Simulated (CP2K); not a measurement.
**GFN2-xTB run of C2H5BO (SMILES CB1CO1)**

Aim: the energy difference between two shapes of C2H5BO at GFN2-xTB, from 2 runs. 

The results are computed with CP2K 2026.2.

4 further runs of the same task are left out: 4 set aside as unsound or not needed.

### 1 The system as given

C2H5BO: 9 atoms, total charge 0, spin state singlet. SMILES: `CB1CO1`. The shape is that of a GFN2-xTB optimisation.

Bond lengths: C1–B2 1.561 Å, B2–C3 1.516 Å, B2–O4 1.320 Å, C3–O4 1.469 Å, C1–H5 1.087 Å, C1–H6 1.086 Å, C1–H7 1.088 Å, C3–H8 1.083 Å, C3–H9 1.083 Å. Some angles: C1–B2–C3 155.2°, C1–B2–O4 142.9°, C3–B2–O4 61.9°, B2–C3–O4 52.5°, B2–O4–C3 65.6°, B2–C1–H5 111.7°, B2–C1–H6 112.6°, B2–C1–H7 109.4°, B2–C3–H8 123.1°, B2–C3–H9 123.1°.

### 2 Energy and forces at GFN2-xTB

qs.inp reads:

```
&GLOBAL
 PROJECT qs
 RUN_TYPE ENERGY_FORCE
 PRINT_LEVEL MEDIUM
&END GLOBAL

&FORCE_EVAL
 METHOD Quickstep
 &DFT
  &QS
   METHOD XTB
   EPS_DEFAULT 1.0E-10
   &XTB
    GFN_TYPE TBLITE
    &TBLITE
     METHOD GFN2
    &END TBLITE
    CHECK_ATOMIC_CHARGES F
   &END XTB
  &END QS
  &POISSON
   PERIODIC NONE
   POISSON_SOLVER ANALYTIC
  &END POISSON
  &SCF
   SCF_GUESS ATOMIC
   EPS_SCF 1.0E-06
   MAX_SCF 150
   ADDED_MOS 4
   &DIAGONALIZATION
    ALGORITHM STANDARD
   &END DIAGONALIZATION
   &MIXING
    METHOD DIRECT_P_MIXING
    ALPHA 0.4
   &END MIXING
  &END SCF
  &PRINT
   &MOMENTS
    PERIODIC F
    REFERENCE COM
    MAX_MOMENT 1
   &END MOMENTS
   &MO ON
    ENERGIES T
    OCCUPATION_NUMBERS T
    NDIGITS 6
    &EACH
     QS_SCF 0
    &END EACH
    ADD_LAST NUMERIC
   &END MO
   &HIRSHFELD OFF
   &END HIRSHFELD
  &END PRINT
 &END DFT
 &SUBSYS
  &CELL
   ABC 10.5 11.3 11.6
   PERIODIC NONE
  &END CELL
  &COORD
   UNIT bohr
   C     -0.8163050     1.9472116    -1.7101832
   B      0.1320352    -0.3836333    -0.1715115
   C      0.7408860    -1.8524229     2.2108284
   O      1.1213635    -2.6604698    -0.4167224
   H     -1.6109915     1.3911219    -3.5211834
   H     -2.2189353     3.0457472    -0.6911106
   H      0.7683248     3.1979835    -2.1030762
   H     -0.6286930    -3.0213508     3.1835460
   H      2.5122964    -1.6642251     3.2193752
  &END COORD
  &TOPOLOGY
   &CENTER_COORDINATES
   &END CENTER_COORDINATES
  &END TOPOLOGY
 &END SUBSYS
 &PRINT
  &FORCES ON
  &END FORCES
 &END PRINT
&END FORCE_EVAL
```

On the command line:

```console
OMP_NUM_THREADS=1 cp2k.psmp -i qs.inp -o qs.out
```

Log (excerpt; [...] marks lines left out):

```text
CP2K| version string:                                       CP2K version 2026.2
[...]
 GLOBAL| Method name                                                        CP2K
[...]
 GLOBAL| Run type                                                   ENERGY_FORCE
[...]
                             - Atoms:                                          9
[...]
                             - Spherical basis functions:                     21
[...]
 Number of electrons:                                                         22
[...]
  *** SCF run converged in    15 steps ***
[...]
  Fermi energy:                                                -0.22795367885375
[...]
 TB_DIPOLE| Moment [Debye]         -0.79160388       1.95624953       0.34548372
 TB_DIPOLE| Derivative [a.u.]       0.00000000       0.00000000       0.00000000
[...]
 ENERGY| Total FORCE_EVAL ( QS ) energy [hartree]            -12.115645259326866
 FORCES| Atomic forces [hartree/bohr]
 FORCES|   Atom     x               y               z               |f|
 FORCES|      1  1.82716713E-05 -1.50290144E-04 -1.25747722E-04   1.96808208E-04
 FORCES|      2 -1.11817448E-04  2.47360034E-04 -7.95841756E-06   2.71575890E-04
 FORCES|      3  1.22454288E-04  2.30391213E-04  2.00896654E-04   3.29294138E-04
 FORCES|      4  6.04679990E-05 -3.61376228E-04 -1.27253566E-04   3.87869342E-04
 FORCES|      5  6.07380385E-05  9.07381548E-05  1.84244450E-04   2.14169418E-04
 FORCES|      6 -1.04597847E-04  1.55817463E-05 -2.15608751E-05   1.07927622E-04
 FORCES|      7  4.34968145E-05  3.27246437E-05  8.86318353E-07   5.44395145E-05
 FORCES|      8 -1.59384095E-04 -1.46179897E-04 -3.82464395E-05   2.19623865E-04
 FORCES|      9  7.03705780E-05  4.10504771E-05 -6.52604034E-05   1.04384291E-04
 FORCES| Sum     1.08000089E-16 -7.80964377E-17 -4.16333634E-17
 FORCES| Total atomic force                                       1.39629545E-16
[...]
```

It took 0.47 s on 1 thread of Arm Neoverse N1, shared host; peak memory 0.14 GiB.

### 3 The distorted shape at the same level

molecule.inp reads:

```
&GLOBAL
  PROJECT molecule
  RUN_TYPE ENERGY_FORCE
  PRINT_LEVEL MEDIUM
&END GLOBAL

&FORCE_EVAL
  METHOD Quickstep
  &DFT
    CHARGE 0
    MULTIPLICITY 1
    ! Quickstep
    &QS
      METHOD XTB
      EPS_DEFAULT 1.0E-10
      &XTB
        GFN_TYPE TBLITE
        &TBLITE
          METHOD GFN2
        &END TBLITE
        CHECK_ATOMIC_CHARGES F
      &END XTB
    &END QS
    &POISSON
      PERIODIC NONE
      POISSON_SOLVER ANALYTIC
    &END POISSON
    &SCF
      SCF_GUESS ATOMIC
      EPS_SCF 1.0E-06
      MAX_SCF 150
      ADDED_MOS 4
      &DIAGONALIZATION
        ALGORITHM STANDARD
      &END DIAGONALIZATION
      &MIXING
        METHOD DIRECT_P_MIXING
        ALPHA 0.4
      &END MIXING
    &END SCF
    ! extra output
    &PRINT
      &MOMENTS
        PERIODIC F
        REFERENCE COM
        MAX_MOMENT 1
      &END MOMENTS
      &MO ON
        ENERGIES T
        OCCUPATION_NUMBERS T
        NDIGITS 6
        &EACH
          QS_SCF 0
        &END EACH
        ADD_LAST NUMERIC
      &END MO
      &HIRSHFELD OFF
      &END HIRSHFELD
    &END PRINT
  &END DFT
  ! structure
  &SUBSYS
    &CELL
      ABC [angstrom] 10.6 11.3 11.6
      PERIODIC NONE
    &END CELL
    &COORD
      UNIT bohr
      C     -0.8357389     1.9745370    -1.6633577
      B      0.1197293    -0.3701992    -0.1274299
      C      0.7445105    -1.8516727     2.1897145
      O      1.1273029    -2.6934909    -0.3924054
      H     -1.6149940     1.4201254    -3.5228501
      H     -2.2593849     2.9978634    -0.6674380
      H      0.8213562     3.2010676    -2.0842111
      H     -0.5909929    -2.9977614     3.1703992
      H      2.5815927    -1.6612941     3.2995790
    &END COORD
    &TOPOLOGY
      &CENTER_COORDINATES
      &END CENTER_COORDINATES
    &END TOPOLOGY
  &END SUBSYS
  &PRINT
    &FORCES ON
    &END FORCES
  &END PRINT
&END FORCE_EVAL
```

On the command line:

```console
OMP_NUM_THREADS=1 cp2k.psmp -i molecule.inp > molecule.out 2>&1
```

Log (excerpt; [...] marks lines left out):

```text
CP2K| version string:                                       CP2K version 2026.2
[...]
 GLOBAL| Method name                                                        CP2K
[...]
 GLOBAL| Run type                                                   ENERGY_FORCE
[...]
                             - Atoms:                                          9
[...]
                             - Spherical basis functions:                     21
[...]
 Number of electrons:                                                         22
[...]
  *** SCF run converged in    15 steps ***
[...]
  Fermi energy:                                                -0.23575968187959
[...]
 TB_DIPOLE| Moment [Debye]         -0.89523000       2.03705659       0.36104952
 TB_DIPOLE| Derivative [a.u.]       0.00000000       0.00000000       0.00000000
[...]
 ENERGY| Total FORCE_EVAL ( QS ) energy [hartree]            -12.111836284691899
 FORCES| Atomic forces [hartree/bohr]
 FORCES|   Atom     x               y               z               |f|
 FORCES|      1  1.55373117E-02 -8.75069365E-03 -1.82103628E-02   2.54872518E-02
 FORCES|      2  4.64995026E-03 -7.50879498E-03 -1.46184618E-02   1.70793286E-02
 FORCES|      3  3.07181480E-02  9.22753217E-04  2.48965735E-02   3.95511752E-02
 FORCES|      4 -6.04142725E-03  1.67408639E-02 -2.56511953E-03   1.79815240E-02
 FORCES|      5  4.10602756E-03  2.10115408E-03  9.78610025E-03   1.08185983E-02
 FORCES|      6 -4.81845087E-03  9.55758313E-03  5.06745476E-03   1.18424643E-02
 FORCES|      7 -1.37278974E-02 -5.27223175E-03  5.19220627E-03   1.55952108E-02
 FORCES|      8 -8.06832209E-03 -6.48521092E-03  6.38462957E-03   1.21622069E-02
 FORCES|      9 -2.23553398E-02 -1.30542299E-03 -1.59330202E-02   2.74832036E-02
 FORCES| Sum     5.89805982E-17  4.40186082E-17 -5.55111512E-17
 FORCES| Total atomic force                                       9.21837119E-17
[...]
```

It took 0.47 s on 1 thread of Arm Neoverse N1, shared host; peak memory 0.14 GiB.

### 4 Outcome

Level: GFN2-xTB.

```
                                                  quantity         value
                                 first shape: total energy  -12.11565 Eh
    first shape: dipole moment (from atomic charges alone)        2.14 D
                                  first shape: HOMO energy     -10.86 eV
                                  first shape: LUMO energy      -5.31 eV
                                first shape: HOMO–LUMO gap       5.55 eV
                     first shape: largest force on an atom    0.020 eV/Å
                             distorted shape: total energy  -12.11184 Eh
distorted shape: dipole moment (from atomic charges alone)        2.25 D
                              distorted shape: HOMO energy     -10.98 eV
                              distorted shape: LUMO energy      -5.52 eV
                            distorted shape: HOMO–LUMO gap       5.46 eV
                 distorted shape: largest force on an atom    2.034 eV/Å
                    energy change with the atoms displaced      0.104 eV
```

In words: With the atoms displaced the energy rises by 0.10 eV (10.0 kJ/mol). The dipole (first shape) comes from point charges on the atoms alone, without atomic dipoles, so it is partial. The dipole (distorted shape) comes from point charges on the atoms alone, without atomic dipoles, so it is partial.
